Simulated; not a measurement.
**Manganese, beta-Sn type under BLYP: structure, energy and stiffness**

The plan for manganese in the beta-Sn type structure: relax it, solve it on a dense k-mesh, then scale the cell to 7 volumes from 88 to 112 % of the relaxed one and try a fit of the equation of state. The start is ferromagnetic. The k-meshes are 14×14×10 for the relaxation; 25×25×22 for the dense run; 17×17×15 for the volumes.

Method: DFT BLYP, plane waves (420 eV) with PAW, scalar-relativistic; the PAW data stem from PBE, with regenerated cores.

## 1. The starting structure

The structure is tetragonal, space group I4_1/amd (No. 141). The conventional cell has a = 4.488 Å, b = 4.488 Å, c = 2.450 Å, α = 90.00°, β = 90.00°, γ = 90.00°. Mn (site symmetry -4m2) is surrounded by 6 Mn at 2.33 to 2.45 Å.

Structure file:

```cif
data_structure
_symmetry_space_group_name_H-M 'I4_1/amd:1'
_symmetry_Int_Tables_number 141
_cell_length_a 4.4877
_cell_length_b 4.4877
_cell_length_c 2.4503
_cell_angle_alpha 90.000
_cell_angle_beta 90.000
_cell_angle_gamma 90.000
_cell_volume 49.35
loop_
_atom_site_label
_atom_site_type_symbol
_atom_site_symmetry_multiplicity
_atom_site_Wyckoff_symbol
_atom_site_fract_x
_atom_site_fract_y
_atom_site_fract_z
_atom_site_occupancy
Mn1 Mn 4 a 0.00000 0.00000 0.00000 1
```

The atoms start with moments of +3 ×2 μB.

## 2. Geometry optimisation

File input.yaml:

```yaml
crystal:
  lattice:
    - [-2.2438589898, 2.2438589898, 1.2251470084]
    - [2.2438589898, -2.2438589898, 1.2251470084]
    - [2.2438589898, 2.2438589898, -1.2251470084]
  atoms:
    - { symbol: Mn, position: [0.0, 0.0, 0.0], spin: 3.0 }
    - { symbol: Mn, position: [0.75, 0.25, 0.5], spin: 3.0 }
hamiltonian:
  xc: blyp
  pseudopotentials:
    kind: paw
    paw:
      Mn: "pseudopotentials/Mn.paw"
basis:
  ecutwfc: 420
  fft_grid_basis: typed
kpoints:
  mp_grid: { grid: [14, 14, 10], shift: [0, 0, 0] }
magnetization:
  spin_polarized: true
scf:
  occupations: { method: fermi_dirac, width: 0.05 }
relax:
  max_steps: 60
  f_tol: 0.01
  cell: {}
```

The log of the run:

```text
Warning: crystal.symmetry: narrowed to the stabiliser of the k-point mesh — unitary ops 16 → 4; excluded 12 operations that carry a point of the 14×14×10 mesh (shift [0, 0, 0]) off the mesh (the run samples exactly the mesh kpoints.mp_grid names, as under crystal.symmetry.detect: false, and its converged state has the mesh's symmetry, not the crystal's; ε∞, the Born charges and the force constants of a linear response (`dielectric:` by the response, `phonons.method: dfpt`) are averaged over those of the crystal's operations that the state keeps within a tolerance, where `mesh_tensors`, `unaveraged_element` or `gamma_mean_max_change_ev_ang2` stands beside them; a row that `dielectric.field_direction` solves alone is averaged likewise, with nothing beside; a Γ-centred mesh of equal divisions is mapped onto itself by every operation and keeps the whole group, as does a half-shifted one under kpoints.further_shifts: images)
Warning: RAYON_NUM_THREADS=2 ignored (pool sized by the plan → 2); use --threads N
Engine: dft, aarch64-unknown-linux-gnu
Pseudopotentials: kind: paw
Pseudopotential: Mn, paw, valence charge 15, recommended cutoff 420 eV (normal), <dir>
Functional definition: BLYP
  parameter beta = 0.0042
  parameter a = 0.04918
  parameter b = 0.132
  parameter c = 0.2533
  parameter d = 0.349
  exchange = b88_x(beta = beta)
  correlation = lyp_c(a = a, b = b, c = c, d = d)
Crystal: 2 atoms, lattice volume = 24.674 Å³
Basis set: ecut = 420 eV, 485 PW (Γ), exchange–correlation on 48×48×48 points (8 copies of the dense FFT grid, shifted against one another)
Bands: 22, of which v1, the nominal top of the filled ones, is band 15 counted from 1 (14 counted from 0)
Symmetry: 4 space group operations
k-points: 534 of 1960
Non-local potential: Mn, projectors of the file, l = 0: 3, l = 1: 2, l = 2: 3, l = 3: 1
PAW form: soft (Blöchl's): semilocal exchange-correlation on the pseudo side does not see the compensation charge
PAW frozen core: Mn, regenerated for the run's functional, and the local potential with it (the file was generated under x = pbe(κ = 0.804, μ = 0.2195149727645171), c = pbe(β = 0.06672455060314922))
PAW one-centre angular grid: Mn, 590 points (default); XC on 64 Gauss nodes
Initial density: superposition of atomic densities (chi_scale 0.1, normalization cell)
Starting moments: Σ|m| = 6 μB on 2 of 2 sites
Initial wavefunctions: pseudopotential atomic-orbital guess
Functional: x = b88, c = lyp
iter 1 solved again at ethr=2.96e-3 eV; its pass at ethr=3.10e-3 eV (dr2=8.88e-1 eV) is discarded
SCF iter   1: F=—  HF=-7808.538581 eV  |F-HF|=—  |Δ(HF+E_count)|=         —  Δρ=7.59e-2 (↑7.59e-2 ↓3.40e-2)  dr2=8.87e-1  dr2_m=4.97e-1  M=4.782 μB ∫|m|=4.815 μB  β_m=0.30  ethr=2.96e-3  ⟨swp⟩=1.0  Hψ=115234  notcnv=0
Mixer restart at iter 1: flushing history
preconditioner: auto → none  [metal: Δε(μ)=0.001 eV  Ē_g=6.933 eV  σ=0.050 eV  W_gap=0.01  n_scr=8 (ndim 8)  ℏωp=28.0 eV  f_vac=0.000  D(μ)=3.63/eV (n_scr^D=54)  sad-step TF]
SCF iter   2: F=—  HF=-7808.711760 eV  |F-HF|=—  |Δ(HF+E_count)|=   1.73e-1  Δρ=3.93e-2 (↑3.93e-2 ↓3.17e-2)  dr2=7.67e-2  dr2_m=2.60e-1  M=4.709 μB ∫|m|=4.752 μB  β_m=0.46  ethr=2.96e-3  ⟨swp⟩=2.8  Hψ=36684  notcnv=0
SCF iter   3: F=—  HF=-7811.244161 eV  |F-HF|=—  |Δ(HF+E_count)|=         —  Δρ=1.74e-1 (↑1.74e-1 ↓1.27e-1)  dr2=5.38e-1  dr2_m=5.04e0  M=2.108 μB ∫|m|=2.166 μB  β_m=1.00  ethr=2.56e-4  ⟨swp⟩=2.8  Hψ=45676  notcnv=0  defer=622
Mixer restart at iter 3: flushing history
SCF iter   4: F=—  HF=-7812.637954 eV  |F-HF|=—  |Δ(HF+E_count)|=    1.39e0  Δρ=1.64e-1 (↑1.64e-1 ↓3.39e-2)  dr2=5.61e0  dr2_m=1.29e0  M=3.393 μB ∫|m|=3.443 μB  β_m=0.46  ethr=1.67e-4  ⟨swp⟩=4.1  Hψ=66770  notcnv=0  defer=744
SCF iter   5: F=—  HF=-7811.935008 eV  |F-HF|=—  |Δ(HF+E_count)|=   7.03e-1  Δρ=1.12e-1 (↑1.12e-1 ↓2.15e-2)  dr2=1.93e0  dr2_m=7.70e-1  M=1.711 μB ∫|m|=1.768 μB  β_m=0.37  ethr=1.67e-4  ⟨swp⟩=4.1  Hψ=73494  notcnv=0  defer=962
SCF iter   6: F=—  HF=-7811.030004 eV  |F-HF|=—  |Δ(HF+E_count)|=   9.05e-1  Δρ=5.28e-3 (↑5.28e-3 ↓2.34e-3)  dr2=5.79e-3  dr2_m=2.01e-3  M=2.500 μB ∫|m|=2.547 μB  β_m=0.48  ethr=1.67e-4  ⟨swp⟩=3.2  Hψ=61036  notcnv=0  defer=798
SCF iter   7: F=—  HF=-7811.048466 eV  |F-HF|=—  |Δ(HF+E_count)|=   1.85e-2  Δρ=5.76e-3 (↑5.76e-3 ↓1.67e-3)  dr2=7.99e-3  dr2_m=1.75e-3  M=2.532 μB ∫|m|=2.579 μB  β_m=0.59  ethr=1.93e-5  ⟨swp⟩=2.5  Hψ=39374  notcnv=0  defer=789
SCF iter   8: F=—  HF=-7811.055091 eV  |F-HF|=—  |Δ(HF+E_count)|=   6.62e-3  Δρ=5.95e-4 (↑5.44e-4 ↓5.95e-4)  dr2=1.10e-5  dr2_m=6.43e-5  M=2.507 μB ∫|m|=2.555 μB  β_m=0.79  ethr=1.93e-5  ⟨swp⟩=2.0  Hψ=37531  notcnv=0  defer=796
SCF iter   9: F=—  HF=-7811.055242 eV  |F-HF|=—  |Δ(HF+E_count)|=   1.50e-4  Δρ=4.85e-4 (↑4.85e-4 ↓3.72e-4)  dr2=3.67e-6  dr2_m=4.06e-5  M=2.502 μB ∫|m|=2.550 μB  β_m=0.85  ethr=3.66e-8  ⟨swp⟩=2.0  Hψ=40449  notcnv=0  defer=796
SCF iter  10: F=—  HF=-7811.055239 eV  |F-HF|=—  |Δ(HF+E_count)|=   2.78e-6  Δρ=3.36e-4 (↑3.36e-4 ↓2.52e-4)  dr2=1.81e-6  dr2_m=1.94e-5  M=2.501 μB ∫|m|=2.549 μB  β_m=0.88  ethr=1.22e-8  ⟨swp⟩=2.8  Hψ=38787  notcnv=0  defer=796
SCF iter  11: F=—  HF=-7811.055238 eV  |F-HF|=—  |Δ(HF+E_count)|=   9.57e-7  Δρ=2.28e-4 (↑2.28e-4 ↓1.91e-4)  dr2=4.58e-7  dr2_m=9.89e-6  M=2.501 μB ∫|m|=2.548 μB  β_m=0.94  ethr=6.03e-9  ⟨swp⟩=2.4  Hψ=31490  notcnv=0  defer=796
SCF iter  12: F=—  HF=-7811.055237 eV  |F-HF|=—  |Δ(HF+E_count)|=   1.01e-6  Δρ=7.51e-5 (↑7.10e-5 ↓7.51e-5)  dr2=4.30e-7  dr2_m=1.08e-6  M=2.499 μB ∫|m|=2.547 μB  β_m=0.84  ethr=1.53e-9  ⟨swp⟩=2.0  Hψ=38356  notcnv=0  defer=796
SCF iter  13: F=—  HF=-7811.055237 eV  |F-HF|=—  |Δ(HF+E_count)|=   1.37e-7  Δρ=2.47e-5 (↑2.47e-5 ↓1.12e-5)  dr2=1.84e-7  dr2_m=2.22e-8  M=2.498 μB ∫|m|=2.546 μB  β_m=0.92  ethr=1.43e-9  ⟨swp⟩=2.3  Hψ=34956  notcnv=0  defer=796
SCF iter  14: F=—  HF=-7811.055237 eV  |F-HF|=—  |Δ(HF+E_count)|=   1.72e-7  Δρ=1.12e-5 (↑1.12e-5 ↓5.16e-6)  dr2=7.65e-9  dr2_m=1.45e-8  M=2.498 μB ∫|m|=2.546 μB  β_m=0.96  ethr=6.15e-10  ⟨swp⟩=2.1  Hψ=30935  notcnv=0  defer=796
SCF iter  15: F=-7811.055237 eV  HF=-7811.055237 eV  |F-HF|=4.77e-10  |Δ(HF+E_count)|=  7.35e-10  Δρ=1.62e-6 (↑1.62e-6 ↓5.31e-7)  dr2=6.43e-10  dr2_m=1.21e-10  M=2.498 μB ∫|m|=2.546 μB  ethr=2.55e-11  ⟨swp⟩=1.9  Hψ=71071  notcnv=0
SCF 1 converged in 15 iterations: F = -7811.055237 eV  dr2 = 6.43e-10
relax step   1: F+E_penalty+E_count = -7811.05523702 eV  Δ(F+E_penalty+E_count) = +0.000e0 eV  max|allowed force component| = 1.837e-3 eV/Å  Δτ_max = 0.0000 Å  P = +1.806 GPa  Ω = 24.674 Å³  (15 SCF iters, dr2 threshold 1.00e-7 eV, accepted)
[... from here on, the SCF cycles and remarks between the steps are left out ...]
relax step   2: F+E_penalty+E_count = -7811.06668681 eV  Δ(F+E_penalty+E_count) = -1.145e-2 eV  max|allowed force component| = 1.927e-3 eV/Å  Δτ_max = 0.0001 Å  P = +0.651 GPa  Ω = 24.849 Å³  energy of the carried Pulay correction = -5.106e-5 eV  (7 SCF iters, dr2 threshold 2.00e-7 eV, accepted)
relax step   3: F+E_penalty+E_count = -7811.07778918 eV  Δ(F+E_penalty+E_count) = -1.110e-2 eV  max|allowed force component| = 1.440e-4 eV/Å  Δτ_max = 0.0004 Å  P = +0.009 GPa  Ω = 24.870 Å³  energy of the carried Pulay correction = -6.530e-5 eV  (8 SCF iters, dr2 threshold 2.00e-7 eV, accepted)
relax step   4: F+E_penalty+E_count = -7811.07792743 eV  Δ(F+E_penalty+E_count) = -1.383e-4 eV  max|allowed force component| = 6.342e-4 eV/Å  Δτ_max = 0.0000 Å  P = -0.020 GPa  Ω = 24.879 Å³  energy of the carried Pulay correction = -6.717e-5 eV  (6 SCF iters, dr2 threshold 2.00e-7 eV, accepted)
relax step   5: F+E_penalty+E_count = -7811.08137834 eV  Δ(F+E_penalty+E_count) = -3.451e-3 eV  max|allowed force component| = 7.123e-3 eV/Å  Δτ_max = 0.0006 Å  P = -0.184 GPa  Ω = 24.933 Å³  energy of the carried Pulay correction = -7.775e-5 eV  (8 SCF iters, dr2 threshold 2.00e-7 eV, accepted)
relax step   6: F+E_penalty+E_count = -7811.12044460 eV  Δ(F+E_penalty+E_count) = -3.907e-2 eV  max|allowed force component| = 1.852e-2 eV/Å  Δτ_max = 0.0013 Å  P = -1.015 GPa  Ω = 24.952 Å³  energy of the carried Pulay correction = -7.537e-5 eV  (9 SCF iters, dr2 threshold 2.00e-7 eV, accepted)
relax step   7: F+E_penalty+E_count = -7811.25710864 eV  Δ(F+E_penalty+E_count) = -1.367e-1 eV  max|allowed force component| = 1.760e-2 eV/Å  Δτ_max = 0.0019 Å  P = -3.336 GPa  Ω = 24.638 Å³  energy of the carried Pulay correction = +1.399e-5 eV  (9 SCF iters, dr2 threshold 2.00e-7 eV, accepted)
relax step   8: F+E_penalty+E_count = -7811.44000715 eV  Δ(F+E_penalty+E_count) = -1.829e-1 eV  max|allowed force component| = 1.168e-2 eV/Å  Δτ_max = 0.0014 Å  P = -3.369 GPa  Ω = 23.947 Å³  energy of the carried Pulay correction = +2.085e-4 eV  (9 SCF iters, dr2 threshold 2.00e-7 eV, accepted)
relax step   9: F+E_penalty+E_count = -7811.62879255 eV  Δ(F+E_penalty+E_count) = -1.888e-1 eV  max|allowed force component| = 1.066e-2 eV/Å  Δτ_max = 0.0032 Å  P = -2.223 GPa  Ω = 23.220 Å³  energy of the carried Pulay correction = +4.249e-4 eV  (9 SCF iters, dr2 threshold 2.00e-7 eV, accepted)
relax step  10: F+E_penalty+E_count = -7811.75415175 eV  Δ(F+E_penalty+E_count) = -1.254e-1 eV  max|allowed force component| = 2.572e-2 eV/Å  Δτ_max = 0.0027 Å  P = +2.424 GPa  Ω = 22.359 Å³  energy of the carried Pulay correction = +6.809e-4 eV  (9 SCF iters, dr2 threshold 2.00e-7 eV, accepted)
relax step  11: F+E_penalty+E_count = -7811.77736688 eV  Δ(F+E_penalty+E_count) = -2.322e-2 eV  max|allowed force component| = 2.810e-3 eV/Å  Δτ_max = 0.0005 Å  P = -1.638 GPa  Ω = 22.544 Å³  energy of the carried Pulay correction = +6.195e-4 eV  (9 SCF iters, dr2 threshold 2.00e-7 eV, accepted)
relax step  12: F+E_penalty+E_count = -7811.78017584 eV  Δ(F+E_penalty+E_count) = -2.809e-3 eV  max|allowed force component| = 2.636e-3 eV/Å  Δτ_max = 0.0000 Å  P = +0.322 GPa  Ω = 22.451 Å³  energy of the carried Pulay correction = +6.462e-4 eV  (8 SCF iters, dr2 threshold 2.00e-7 eV, accepted)
relax step  13: F+E_penalty+E_count = -7811.78039288 eV  Δ(F+E_penalty+E_count) = -2.170e-4 eV  max|allowed force component| = 2.464e-3 eV/Å  Δτ_max = 0.0002 Å  P = -0.016 GPa  Ω = 22.466 Å³  energy of the carried Pulay correction = +6.425e-4 eV  (7 SCF iters, dr2 threshold 2.00e-7 eV, accepted)
relax step  14: F+E_penalty+E_count = -7811.78040877 eV  Δ(F+E_penalty+E_count) = -1.589e-5 eV  max|allowed force component| = 1.066e-4 eV/Å  Δτ_max = 0.0001 Å  P = -0.002 GPa  Ω = 22.461 Å³  energy of the carried Pulay correction = +6.440e-4 eV  (5 SCF iters, dr2 threshold 7.39e-8 eV, accepted)
relax step  15: F+E_penalty+E_count = -7811.83563811 eV  Δ(F+E_penalty+E_count) = -5.523e-2 eV  max|allowed force component| = 1.565e-4 eV/Å  Δτ_max = 0.0000 Å  P = +3.370 GPa  Ω = 22.461 Å³  stress off target by 9.14e0 GPa  SCF on the basis re-selected at this cell (its energy is not comparable with the rows above)  (11 SCF iters)
relax step  16: F+E_penalty+E_count = -7811.85305784 eV  Δ(F+E_penalty+E_count) = -1.742e-2 eV  max|allowed force component| = 2.681e-5 eV/Å  Δτ_max = 0.0000 Å  P = +1.207 GPa  Ω = 22.614 Å³  energy of the carried Pulay correction = -2.963e-5 eV  (9 SCF iters, dr2 threshold 2.00e-7 eV, accepted)
relax step  17: F+E_penalty+E_count = -7811.85612810 eV  Δ(F+E_penalty+E_count) = -3.070e-3 eV  max|allowed force component| = 5.852e-4 eV/Å  Δτ_max = 0.0000 Å  P = -0.195 GPa  Ω = 22.727 Å³  energy of the carried Pulay correction = -5.375e-5 eV  (8 SCF iters, dr2 threshold 2.00e-7 eV, accepted)
relax step  18: F+E_penalty+E_count = -7811.85615485 eV  Δ(F+E_penalty+E_count) = -2.674e-5 eV  max|allowed force component| = 3.438e-6 eV/Å  Δτ_max = 0.0000 Å  P = +0.207 GPa  Ω = 22.680 Å³  energy of the carried Pulay correction = -3.809e-5 eV  (8 SCF iters, dr2 threshold 2.00e-7 eV, accepted)
relax step  19: F+E_penalty+E_count = -7811.85616917 eV  Δ(F+E_penalty+E_count) = -1.433e-5 eV  max|allowed force component| = 5.737e-5 eV/Å  Δτ_max = 0.0000 Å  P = -0.005 GPa  Ω = 22.704 Å³  energy of the carried Pulay correction = -4.582e-5 eV  (8 SCF iters, dr2 threshold 2.00e-7 eV, accepted)
relax step  20: F+E_penalty+E_count = -7811.85636293 eV  Δ(F+E_penalty+E_count) = -1.938e-4 eV  max|allowed force component| = 1.428e-4 eV/Å  Δτ_max = 0.0000 Å  P = +0.020 GPa  Ω = 22.704 Å³  stress off target by 6.53e-2 GPa  SCF on the basis re-selected at this cell (its energy is not comparable with the rows above)  (10 SCF iters)
relax step  21: F+E_penalty+E_count = -7811.85636415 eV  Δ(F+E_penalty+E_count) = -1.221e-6 eV  max|allowed force component| = 1.267e-5 eV/Å  Δτ_max = 0.0000 Å  P = +0.001 GPa  Ω = 22.706 Å³  energy of the carried Pulay correction = -2.143e-7 eV  (5 SCF iters, dr2 threshold 1.07e-8 eV, accepted)
relax step  22: F+E_penalty+E_count = -7811.85636395 eV  Δ(F+E_penalty+E_count) = +1.994e-7 eV  max|allowed force component| = 3.668e-6 eV/Å  Δτ_max = 0.0000 Å  P = +0.001 GPa  Ω = 22.706 Å³  stress off target by 2.45e-3 GPa  SCF on the basis re-selected at this cell (its energy is not comparable with the rows above)  (6 SCF iters)
basis re-selected at this cell: Δ(F+E_penalty+E_count) = +1.994e-7 eV, ΔP = +0.000 GPa vs the last step (what re-selecting the basis moved, of the pressure what is left beyond the Pulay correction that the steps carried, after the strain that the cell walked since its last selection, with what the two solves' SCF thresholds leave and, on support functions, any second-order correction that the steps lacked; it is no measure of the basis error at this ecutwfc). This SCF's stress stands 2.45e-3 GPa from its target on what of the cell is left free (relax.cell.stress_tol is 5.00e-2 GPa) and its largest allowed force component is 3.67e-6 eV/Å (relax.f_tol is 1.00e-2 eV/Å): within both
an SCF from antiferromagnetic starting moments (-3.00, 3.00 Bohr magnetons, atom by atom) was not made, so that it is not known whether that order lies lower: the deck asks for what bars it, or types moments that do (magnetization.spin_polarized, in the input reference, names some of the keys), or the run goes by scf.lower_state_search: light, the default, which as a rule tries one only behind a close that has lost an order of both signs, or on which an open d or half-filled 4f shell of a PAW file has lost a moment that was set nearer to Hund's than to what is left; or, under a Hubbard U, one that names an f shell that the input leaves bare beside given moments, or a larger moment for a shell of low spin that is given one. standard, with a start from the atoms, tries one behind each close (in a relaxation, ahead of its steps or at their end). To set out from that order, type those moments (crystal.atoms[].spin; where shells were raised to Hund's moment, beside crystal.symmetry.detect: false) under scf.lower_state_search: light. The bands of the close that named these starting moments, or of the one ahead of a search that led to it (under cold or Methfessel-Paxton smearing those of the Gaussian ahead of it) read a cost of +14.95 meV for the turn to them, carried on from a small turn (+14.95 by the pairs of d shells alone)
SCF converged after 6 iterations
Magnetization: 1.2327 μB (15.6164 up, 14.3836 down)
Absolute magnetization: 1.2611 μB (∫|ρ↑−ρ↓|, with the PAW one-centre terms)
Spin contamination: 0.0108 ħ² per cell (⟨S²⟩ above its minimum at these occupations)
Per-site moments (μB) at R_I (Å): [(0.60621017288611, 0.9900025452147614), (0.6062101728861101, 0.9900025452147614)]
Free energy (F): -7811.856364 eV
Harris-Foulkes:  -7811.856364 eV  (|F-HF|=4.55e-12)
Internal energy: -7811.825704 eV  (E = F + TS)
E sigma→0 (E₀):  -7811.841034 eV
Entropy (-TS):   -0.030660 eV (-15.330 meV/atom)
Fermi energy:    19.672940 eV
--- Per-component energies (eV) ---
  E_band       = -333.862957
  E_kinetic    = 615.909043
  E_local      = -3260.930777  (includes V_loc(G=0)·N_el)
  E_nonlocal   = 474.079228
  E_hartree    = 1357.090698
  E_xc         = -226.764569
  E_vxc        = -289.867922  (∫ρ·V_xc dr)
  E_paw        = -2613.575028  (= ΣΔE_a)
  E_vpaw       = -587.233948  (= ΣTr[D̂ρ^β])
  E_aug_tail   = -0.000020  (compensation charges beyond the density's cutoff)
  E_ewald      = -4157.659044
  E_core_change = 0.024765  (= ΣΔE_core)
  E_smearing   = -0.030660  (= −TS)
  E_closure    = 0.000000  (closes the sum)
  Σ components = -7811.856364   (vs F -7811.856364, Δ=0.00e0)
--- Forces (eV/Å), atoms counted from 1 ---
  atom   1  Mn    -0.00000367     0.00000367     0.00000000
  atom   2  Mn     0.00000367    -0.00000367     0.00000000
  max |Σ_I F_I| component: 0.00e0 eV/Å
--- Stress (GPa, compression-positive) ---
        0.001234      -0.001213      -0.000961
       -0.001213       0.001234      -0.000961
       -0.000961      -0.000961       0.000970
  P = ⅓ Tr σ = 0.0011 GPa (0.011 kbar)
--- Relaxed structure (19 steps of the walk, 19 accepted, 3 SCFs on fresh bases) ---
  F+E_penalty+E_count = -7811.85636395 eV   max|allowed force component| = 3.668e-6 eV/Å   (the final SCF, on the basis selected at the relaxed cell)
  cell:  # Å, volume = 22.7056 Å³
    - [-2.846916329769604, 2.846109720530631, 1.2186118406616078]
    - [2.846109720530631, -2.846916329769604, 1.2186118406616078]
    - [1.6368191297771244, 1.6368191297771244, -1.2200891469601305]
  atoms:
    - { symbol: Mn, position: [-1.3701259252572506e-6, 1.3701259252572631e-6, 1.2705490528395289e-20] }
    - { symbol: Mn, position: [0.7500013701259253, 0.24999862987407473, 0.5000000000000001] }
```

It took 8.3 min on 2 threads of Arm Neoverse V1, shared host; peak memory 0.7 GiB.

The steps of the relaxation:

```
step  energy change (meV/atom)  largest force (eV/Å)  pressure (GPa)  volume (Å³/atom)
   1                      0.00                0.0018            1.81            12.337
   2                     -5.72                0.0019            0.65            12.424
   3                    -11.28                0.0001            0.01            12.435
   4                    -11.35                0.0006           -0.02            12.440
   5                    -13.07                0.0071           -0.18            12.467
   6                    -32.60                0.0185           -1.01            12.476
   7                   -100.94                0.0176           -3.34            12.319
   8                   -192.39                0.0117           -3.37            11.973
   9                   -286.78                0.0107           -2.22            11.610
  10                   -349.46                0.0257            2.42            11.180
  11                   -361.06                0.0028           -1.64            11.272
  12                   -362.47                0.0026            0.32            11.225
  13                   -362.58                0.0025           -0.02            11.233
  14                   -362.59                0.0001            0.00            11.231
  15                   -390.20                0.0002            3.37            11.231
  16                   -398.91                0.0000            1.21            11.307
  17                   -400.45                0.0006           -0.20            11.364
  18                   -400.46                0.0000            0.21            11.340
  19                   -400.47                0.0001           -0.01            11.352
  20                   -400.56                0.0001            0.02            11.352
  21                   -400.56                0.0000            0.00            11.353
  22                   -400.56                0.0000            0.00            11.353
```

Steps that repeat a cell are solved on a basis chosen anew, so their changes of energy are no gain of the relaxation.

Changes in the cell that was computed:

|  | before | after | change |
| --- | --- | --- | --- |
| a (Å) | 3.402 | 4.206 | +23.6 % |
| b (Å) | 3.402 | 4.206 | +23.6 % |
| c (Å) | 3.402 | 2.617 | -23.1 % |
| α (°) | 97.45 | 97.77 | +0.3 % |
| β (°) | 97.45 | 97.77 | +0.3 % |
| γ (°) | 137.78 | 146.32 | +6.2 % |
| volume (Å³/atom) | 12.337 | 11.353 | -8.0 % |
| shortest distance (Å) | 2.326 | 2.400 | +3.2 % |
| space group (spins left aside) | I4_1/amd | Fddd | changed |

[end of part 1 of 3]
